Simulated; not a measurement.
# Ta3P4: a trial structure relaxed

The task: take a trial cell of Ta3P4 to zero force and stress.

Program: an electronic-structure code. Level of theory: DFT PBE, scalar-relativistic, plane waves, PAW. These are calculated values, not measurements.

## (1) The starting structure

The structure is cubic, space group F-43m (No. 216). Conventional cell: a = 8.462 Å, b = 8.462 Å, c = 8.462 Å, α = 90.00°, β = 90.00°, γ = 90.00°. Ta (site symmetry -43m) is surrounded by 12 P at 3.65 Å and 8 Ta at 3.66 Å. Around Ta (site symmetry -43m) lie 4 P at 2.40 Å. Around Ta (site symmetry -43m) lie 12 P at 3.45 Å and 4 Ta at 3.66 Å. P (site symmetry 3m) is surrounded by 3 P at 2.07 Å and 1 Ta at 2.40 Å.

Coordinates:

```
Ta P
1.0
     0.00000    4.23090    4.23090
     4.23090    0.00000    4.23090
     4.23090    4.23090    0.00000
Ta P
3 4
Direct
  0.25000 0.25000 0.25000
  0.50000 0.50000 0.50000
  0.00000 0.00000 0.00000
  0.66366 0.66366 0.66366
  0.66366 0.66366 0.00903
  0.66366 0.00903 0.66366
  0.00903 0.66366 0.66366
```

Recipe of the guess: random cell by space group and Wyckoff sites (F-43m, No. 216). Its size is a rough estimate.

## (2) The guess as it stands, on a coarse mesh

Input file input.yaml:

```yaml
crystal:
  lattice:
    - [0.0, 4.23089664, 4.23089664]
    - [4.23089664, 0.0, 4.23089664]
    - [4.23089664, 4.23089664, 0.0]
  atoms:
    - { symbol: Ta, position: [0.25, 0.25, 0.25] }
    - { symbol: Ta, position: [0.5, 0.5, 0.5] }
    - { symbol: Ta, position: [0.0, 0.0, 0.0] }
    - { symbol: P, position: [0.66365628, 0.66365628, 0.66365628] }
    - { symbol: P, position: [0.66365628, 0.66365628, 0.00903117] }
    - { symbol: P, position: [0.66365628, 0.00903117, 0.66365628] }
    - { symbol: P, position: [0.00903117, 0.66365628, 0.66365628] }
basis:
  ecutwfc: 420
kpoints:
  mp_grid: { grid: [4, 4, 4] }
hamiltonian:
  xc: pbe
scf:
  occupations: { method: gaussian, width: 0.1 }
  lower_state_search: "off"
output:
  forces: true
  stress: true
  eigenvalues: true
```

Command:

```console
$ dft run input.yaml --threads 1 --pin off --max-ram 2560MiB --backend cpu --events-out ev --progress --plain --runs-dir out
```

Log (excerpt; [...] marks lines left out):

```text
Warning: RAYON_NUM_THREADS=1 ignored (pool sized by the plan → 1); use --threads N
[...]
Pseudopotentials: kind: paw
Pseudopotential: Ta, paw, valence charge 13, recommended cutoff 420 eV (normal), Ta.paw
Pseudopotential: P, paw, valence charge 5, recommended cutoff 420 eV (normal), P.paw
Functional definition: PBE
[...]
Crystal: 7 atoms, lattice volume = 151.470 Å³
Basis set: ecut = 420 eV, 2891 PW (Γ), exchange–correlation on 80×80×80 points (8 copies of the dense FFT grid, shifted against one another)
Bands: 37, of which v1, the nominal top of the filled ones, is band 30 counted from 1 (29 counted from 0)
Symmetry: 24 space group operations
Space group: F-43m (ITA 216), of the structure as read, at distance tolerance 5.3e-5 Å
[...]
Free energy (F): -32808.226406 eV
[...]
E sigma→0 (E₀):  -32808.213026 eV
Entropy (-TS):   -0.026761 eV (-3.823 meV/atom)
Fermi energy:    10.586600 eV
[...]
--- Forces (eV/Å), atoms counted from 1 ---
  atom   1  Ta     0.00000000     0.00000000    -0.00000000
  atom   2  Ta     0.00000000    -0.00000000    -0.00000000
  atom   3  Ta     0.00000000    -0.00000000     0.00000000
  atom   4  P     -3.51727002    -3.51727002    -3.51727002
  atom   5  P      3.51727002     3.51727002    -3.51727002
  atom   6  P      3.51727002    -3.51727002     3.51727002
  atom   7  P     -3.51727002     3.51727002     3.51727002
[...]
--- Stress (GPa, compression-positive) ---
       -2.795285      -0.000000       0.000000
        0.000000      -2.795285      -0.000000
       -0.000000      -0.000000      -2.795285
  P = ⅓ Tr σ = -2.7953 GPa (-27.953 kbar)
--- Band table (eV; the first three rows and the last of 8) ---
[...]
```

Run time: 4.5 s. Hardware: 1 thread of Arm Neoverse V1, shared host; peak memory 0.33 GiB.

Read-out: pressure -2.8 GPa, largest force 6.09 eV/Å, gap on this mesh none (metal). A guess like this is first relaxed loosely on the coarse mesh.

(Continued in part 2 of 3.)
